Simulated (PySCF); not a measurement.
# C2H5ClOSi: runs on many settings, part 2 of 2

PySCF 2.14.0. Atoms count from 0. Earlier steps stand in the parts before.

## (5) Nuclear shieldings: B97-D/6-31++G**

The job: settings as JSON, then the geometry in Å.

```
{"job": {"kind": "nmr", "xc": "B97-D", "basis": "6-31++G**", "pop": true, "scf": {"level_shift": 0.3, "guess": "huckel"}}, "charge": 0, "multiplicity": 1}
C     -1.751026     0.104914     0.235680
C     -0.910774     0.487945    -0.707198
O      0.413905     0.255122    -0.737107
Si     1.574891    -0.424185     0.162737
Cl     2.755770     1.051203     0.840229
H     -1.422272    -0.443550     1.100157
H     -2.795957     0.337920     0.163339
H     -1.235365     1.042057    -1.580564
H      1.088624    -1.177124     1.311563
H      2.291085    -1.229648    -0.811364
```

Level: GIAO B97-D/6-31++G** NMR shielding, non-relativistic, gas phase.

Output:

```text
final grid: 84160 points
cycle   1  E = -903.4386349557  dE = -1.019e+00  |g| = 1.714e+00  |ddm| = 4.954e+00
cycle   2  E = -903.5854880201  dE = -1.469e-01  |g| = 1.533e+00  |ddm| = 2.792e+00
cycle   3  E = -904.0176917108  dE = -4.322e-01  |g| = 3.751e-01  |ddm| = 9.084e-01
cycle   4  E = -904.0569408641  dE = -3.925e-02  |g| = 8.871e-02  |ddm| = 4.646e-01
cycle   5  E = -904.0593223456  dE = -2.381e-03  |g| = 1.801e-02  |ddm| = 2.085e-01
cycle   6  E = -904.0595277872  dE = -2.054e-04  |g| = 1.042e-02  |ddm| = 5.808e-02
cycle   7  E = -904.0595834476  dE = -5.566e-05  |g| = 3.657e-03  |ddm| = 2.602e-02
cycle   8  E = -904.0595957617  dE = -1.231e-05  |g| = 2.039e-03  |ddm| = 1.709e-02
cycle   9  E = -904.0595995530  dE = -3.791e-06  |g| = 1.047e-03  |ddm| = 8.975e-03
cycle  10  E = -904.0596006960  dE = -1.143e-06  |g| = 5.990e-04  |ddm| = 5.146e-03
cycle  11  E = -904.0596010754  dE = -3.793e-07  |g| = 3.334e-04  |ddm| = 3.017e-03
cycle  12  E = -904.0596012024  dE = -1.270e-07  |g| = 1.814e-04  |ddm| = 1.793e-03
cycle  13  E = -904.0596012434  dE = -4.106e-08  |g| = 1.031e-04  |ddm| = 1.066e-03
cycle  14  E = -904.0596012572  dE = -1.377e-08  |g| = 7.159e-05  |ddm| = 6.320e-04
cycle  15  E = -904.0596012623  dE = -5.090e-09  |g| = 3.930e-05  |ddm| = 3.842e-04
cycle  16  E = -904.0596012641  dE = -1.758e-09  |g| = 2.240e-05  |ddm| = 2.312e-04
cycle  17  E = -904.0596012647  dE = -6.255e-10  |g| = 1.303e-05  |ddm| = 1.380e-04
level shift removed, Fock matrix diagonalised once more
converged SCF energy = -904.0596012647

GIAO shielding tensors (ppm)
atom      isotropic    diamagn.    paramagn.     s11        s22        s33       span
  0 C      111.200     263.888    -152.689     26.076    132.851    174.671    148.595
  1 C       58.299     241.596    -183.297    -31.038     89.196    116.738    147.776
  2 O      217.387     395.119    -177.732    154.136    190.288    307.739    153.603
  3 Si     425.274     879.452    -454.178    399.580    432.683    443.559     43.979
  4 Cl     933.013    1147.147    -214.134    763.195   1002.033   1033.810    270.614
  5 H       27.478      34.677      -7.199     25.449     25.736     31.250      5.801
  6 H       27.615      30.299      -2.684     26.006     26.752     30.086      4.080
  7 H       25.247      27.870      -2.624     21.952     26.365     27.423      5.471
  8 H       26.060      30.452      -4.392     22.289     24.919     30.971      8.683
  9 H       26.626      29.840      -3.214     22.548     24.960     32.371      9.823
```

Wall time 19 s (1 thread of Arm Neoverse V2, shared host); peak memory 0.59 GiB.

Shifts follow as δ = σ(reference) − σ, with reference shieldings (ppm) from runs at the same level and on the same kind of geometry: 1H TMS 32.00, 13C TMS 194.0, 29Si TMS 399.3, 17O H2O 334.9. The references are single molecules in the gas phase, so shifts against H2O, NH3, PH3, H3PO4 or CFCl3 are not on the usual liquid scales and can be off by tens of ppm. Atoms listed in one row are averaged.

```tsv
atoms	environment	σ (ppm)	δ (ppm)
C1	alkene carbon bearing oxygen	58.3	135.7
C0	β carbon of an enol-ether or enamine type C=C	111.2	82.8
H7	hydrogen on an alkene carbon bearing oxygen	25.25	6.75
H8, H9	hydrogen on a silicon bonded to Cl, O	26.34	5.66
H5	hydrogen on a β carbon of an enol-ether or enamine type C=C	27.48	4.52
H6	hydrogen on a β carbon of an enol-ether or enamine type C=C	27.61	4.39
O2	oxygen bonded to C, Si	217.4	117.5
Si3	silicon bonded to Cl, O, 2 H	425.3	-25.9
Cl4	chlorine bonded to Si	933	–
```

Charges from the same density, by scheme (e):

```tsv
atoms	IAO	Hirshfeld	ESP fit
C0	-0.40	-0.14	-0.61
C1	0.07	0.04	0.22
O2	-0.58	-0.20	-0.30
Si3	1.03	0.41	0.43
Cl4	-0.31	-0.11	-0.17
```

Mulliken charges and Mayer bond orders break down with diffuse functions, so they are left out here.

With diffuse functions Mulliken charges and Mayer bond orders lose their meaning; the other schemes are steadier.

## (6) Shielding tensors: PBE0/6-31++G**

Settings changed since step 5:

```diff
@@ -1,2 +1,2 @@
-{"job": {"kind": "nmr", "xc": "B97-D", "basis": "6-31++G**", "pop": true, "scf": {"level_shift": 0.3, "guess": "huckel"}}, "charge": 0, "multiplicity": 1}
+{"job": {"kind": "nmr", "xc": "PBE0", "basis": "6-31++G**", "pop": true, "grid": 3}, "charge": 0, "multiplicity": 1}
 C     -1.751026     0.104914     0.235680
```

With the program's defaults for keys left out, this is: GIAO PBE0/6-31++G** NMR shielding, non-relativistic, gas phase.

Output:

```text
coarse grid: 9608 points
cycle   1  E = -903.6810769977  dE =  6.650e-01  |g| = 5.954e-01  |ddm| = 3.519e+00
cycle   2  E = -903.6172302680  dE =  6.385e-02  |g| = 8.347e-01  |ddm| = 1.969e+00
cycle   3  E = -903.7531129664  dE = -1.359e-01  |g| = 1.082e-01  |ddm| = 1.228e+00
cycle   4  E = -903.7553474921  dE = -2.235e-03  |g| = 4.044e-02  |ddm| = 1.921e-01
cycle   5  E = -903.7557453873  dE = -3.979e-04  |g| = 1.316e-02  |ddm| = 5.706e-02
cycle   6  E = -903.7557897317  dE = -4.434e-05  |g| = 2.489e-03  |ddm| = 2.047e-02
cycle   7  E = -903.7557913156  dE = -1.584e-06  |g| = 2.797e-04  |ddm| = 6.519e-03
final grid: 129424 points
cycle   8  E = -903.7030827317  dE = -1.209e-05  |g| = 7.122e-03  |ddm| = 4.194e-02
cycle   9  E = -903.7030712725  dE =  1.146e-05  |g| = 1.049e-02  |ddm| = 1.478e-02
cycle  10  E = -903.7030933575  dE = -2.208e-05  |g| = 1.355e-03  |ddm| = 1.044e-02
cycle  11  E = -903.7030938047  dE = -4.472e-07  |g| = 1.783e-04  |ddm| = 1.760e-03
cycle  12  E = -903.7030938109  dE = -6.222e-09  |g| = 8.333e-05  |ddm| = 2.559e-04
cycle  13  E = -903.7030938127  dE = -1.742e-09  |g| = 1.483e-05  |ddm| = 1.009e-04
cycle  14  E = -903.7030938127  dE = -5.821e-11  |g| = 3.225e-06  |ddm| = 4.637e-05
converged SCF energy = -903.7030938127

GIAO shielding tensors (ppm)
atom      isotropic    diamagn.    paramagn.     s11        s22        s33       span
  0 C      109.979     263.089    -153.109     17.097    133.754    179.088    161.992
  1 C       56.519     242.738    -186.219    -42.534     90.097    121.993    164.527
  2 O      226.591     395.005    -168.414    162.661    199.461    317.651    154.989
  3 Si     425.343     879.416    -454.073    403.945    427.594    444.488     40.543
  4 Cl     946.436    1146.614    -200.177    777.524   1011.461   1050.324    272.800
  5 H       27.215      34.098      -6.883     25.055     25.348     31.243      6.187
  6 H       27.312      29.924      -2.612     25.626     26.345     29.965      4.339
  7 H       25.072      27.835      -2.762     21.704     26.089     27.424      5.720
  8 H       25.973      30.072      -4.099     22.212     24.828     30.879      8.667
  9 H       26.479      29.592      -3.114     22.403     24.780     32.253      9.849
```

It took 14 s on 1 thread of Arm Neoverse V2, shared host; peak memory 0.62 GiB.

In short: δ C1 141.9, C0 88.5, O2 111.5, Si3 -17.5, H7 6.78, H8 5.63 ppm (means over like atoms).

## (7) Side by side: NMR shifts

Shifts (ppm) of some atoms, chosen among heavy atoms and hydrogens apart, means over like atoms, with basis size and wall time:

```tsv
run	C1	C0	H8	H5	H6	O2	Si3	functions	time
B97-D/6-31++G**	135.7	82.8	5.66	4.52	4.39	117.5	-25.9	128	19 s
PBE0/6-31++G**	141.9	88.5	5.63	4.64	4.54	111.5	-17.5	128	14 s
```

## (8) Outcome

This closing draws on all 2 parts.

| quantity | value |
| --- | --- |
| lowest singlet (PBE0/def2-SVPD) | 6.33 eV (196 nm), f = 0.067 |
| brightest single state of those computed | state 7, 7.76 eV, f = 0.119 |
| lowest triplet | 4.33 eV |
| largest coupling of the table (HCTH407/6-311G**) | 1J(Si,H) Si3–H8, -241.8 Hz |
| 13C shifts against TMS (B97-D/6-31++G**) | 135.7, 82.8 ppm |
| 1H shifts against TMS (B97-D/6-31++G**, means over atoms taken as alike) | 6.75, 5.66, 4.52, 4.39 ppm |
| 17O shifts against H2O (B97-D/6-31++G**) | 117.5 ppm |
| 29Si shifts against TMS (B97-D/6-31++G**) | -25.9 ppm |
| shieldings of Cl (B97-D/6-31++G**) | Cl4 933.0 ppm |
| range of the shift of Si3 | -25.9 to -17.5 ppm |
| property runs in this session | 5, of which 1 failed and 0 gave unsound results |

**Reading.** Single values in the summary come from the first run of each kind that ended normally (B97-D/6-31++G**; PBE0/def2-SVPD; HCTH407/6-311G**), which need not be the best level. The first singlet state (HOMO→LUMO 0.57, HOMO→LUMO+1 0.36) lies at 6.33 eV and is bright; of the 25 states computed, the strongest absorption comes from state 7 at 7.76 eV (the last state computed is bright too, and its partners may lie past the list). The lowest triplet lies 2.00 eV below the lowest singlet. States above −ε(HOMO) lie where TDDFT describes them poorly and they hang on the basis; the brightest is among them. In the run at HCTH407/6-311G**, the largest coupling of the table is Si3–H8 (mean over like pairs), -241.8 Hz, of which the Fermi-contact term gives -242.0 Hz. Couplings across rotatable bonds belong to this one conformer; where others are populated, the observed values are averages. At B97-D/6-31++G**: The widest tensor belongs to Cl4: span 271 ppm, with a paramagnetic part of -214 ppm. Among the atoms with a shift in every run: In ppm, Si3 moves most: its shift spreads over 8.5 ppm, from -25.9 (B97-D/6-31++G**) to -17.5 (PBE0/6-31++G**). Most of that comes from the computed reference, not from the atom's own shielding. Couplings from bases without tight functions are rough.
